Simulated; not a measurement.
# AgIr3: one candidate structure, part 3 of 3

Where does AgIr3 go from the start given, Ni3Sn (D0_19) type (P6_3/mmc, No. 194)?

DFT PBE, scalar-relativistic, plane waves, PAW. The steps go on from the part before.

**4. Changed: ecutwfc 36.7 Ry, occupations.method fermi_dirac, occupations.width 0.3, chi_scale 0.3**

Input file input.yaml:

```yaml
crystal:
  lattice:
    - [5.5590573383, 0.0, 0.0]
    - [-2.7795286691, 4.814284876, 0.0]
    - [0.0, 0.0, 4.5474412818]
  atoms:
    - { symbol: Ag, position: [0.3333333333, 0.6666666667, 0.25] }
    - { symbol: Ag, position: [0.6666666667, 0.3333333333, 0.75] }
    - { symbol: Ir, position: [0.834139856, 0.668279712, 0.25] }
    - { symbol: Ir, position: [0.165860144, 0.834139856, 0.75] }
    - { symbol: Ir, position: [0.331720288, 0.165860144, 0.25] }
    - { symbol: Ir, position: [0.165860144, 0.331720288, 0.75] }
    - { symbol: Ir, position: [0.834139856, 0.165860144, 0.25] }
    - { symbol: Ir, position: [0.668279712, 0.834139856, 0.75] }
basis:
  ecutwfc: "36.7 Ry"
kpoints:
  mp_grid: { grid: [12, 12, 8] }
hamiltonian:
  xc: pbe
scf:
  occupations: { method: fermi_dirac, width: 0.3 }
  initial_density: { chi_scale: 0.3 }
output:
  forces: true
  eigenvalues: true
  stress: true
```

Run with:

```bash
> dft run input.yaml --threads 1 --pin off --max-ram 2560MiB --backend cpu --events-out ev --progress --plain --runs-dir out
```

Output, shortened:

```text
Warning: RAYON_NUM_THREADS=1 ignored (pool sized by the plan → 1); use --threads N
band count auto-derived: 89 (N_el = 140.0; filled up to band 70; 84 by the electrons, moments and atoms)
[...]
Pseudopotentials: kind: paw
Pseudopotential: Ag, paw, valence charge 19, recommended cutoff 420 eV (normal), Ag.paw
Pseudopotential: Ir, paw, valence charge 17, recommended cutoff 420 eV (normal), Ir.paw
Functional definition: PBE
[...]
  atom   5  Ir    -0.11413106    -0.06589360     0.00000000
  atom   6  Ir    -0.00000000    -0.13178720     0.00000000
  atom   7  Ir     0.11413106    -0.06589360     0.00000000
  atom   8  Ir     0.11413106     0.06589360     0.00000000
[...]
--- Stress (GPa, compression-positive) ---
        2.409678      -0.000000       0.000000
       -0.000000       2.409678       0.000000
        0.000000       0.000000       2.084921
  P = ⅓ Tr σ = 2.3014 GPa (23.014 kbar)
--- Band table (eV; the first three rows and the last of 95) ---
[...]
```

Run time: 63 s. Hardware: 1 thread of Intel Xeon Platinum 8488C (Sapphire Rapids), shared host; peak memory 1.1 GiB.

| run | ending | energy change | pressure (GPa) | gap (eV) | force (eV/Å) | cycles | time |
| --- | --- | --- | --- | --- | --- | --- | --- |
| step 3 | converged | 0 | 0.0 | 0.00 | 0.00 | - | 4.8 min |
| variant | converged | -31.5 meV/atom (σ→0) | 2.3 | 0.00 | 0.13 | 8 | 63 s |

Changing the cutoff, smearing and start moves the energy by -31.5 meV/atom (σ→0 values), and the pressure goes from 0.0 to 2.3 GPa and the largest force goes from 0.00 to 0.13 eV/Å. More than one kind of setting changed, and this run alone doesn't tell their shares apart. The variant is not converged in its settings.

**5. Results**

What follows sums up all 3 parts. Changes of volume or cell count from the first structure of part 1.

Formation energies count from the elements, computed with the same settings in runs not shown here.

| quantity | value |
| --- | --- |
| cell | a = 5.559 Å, b = 5.559 Å, c = 4.547 Å, α = 90.00°, β = 90.00°, γ = 120.00° |
| space group | P6_3/mmc (No. 194) |
| volume | 15.21 Å³/atom |
| gap on the mesh | none (metal) |
| formation energy from the elements | +0.506 eV/atom |

The space group stayed P6_3/mmc, and from the first guess the volume went from 15.16 to 15.21 Å³/atom. The formation energy of +0.51 eV/atom is positive, so the elements lie lower than this structure; another structure of the compound can lie lower. The runs treat Ir without spin-orbit coupling.
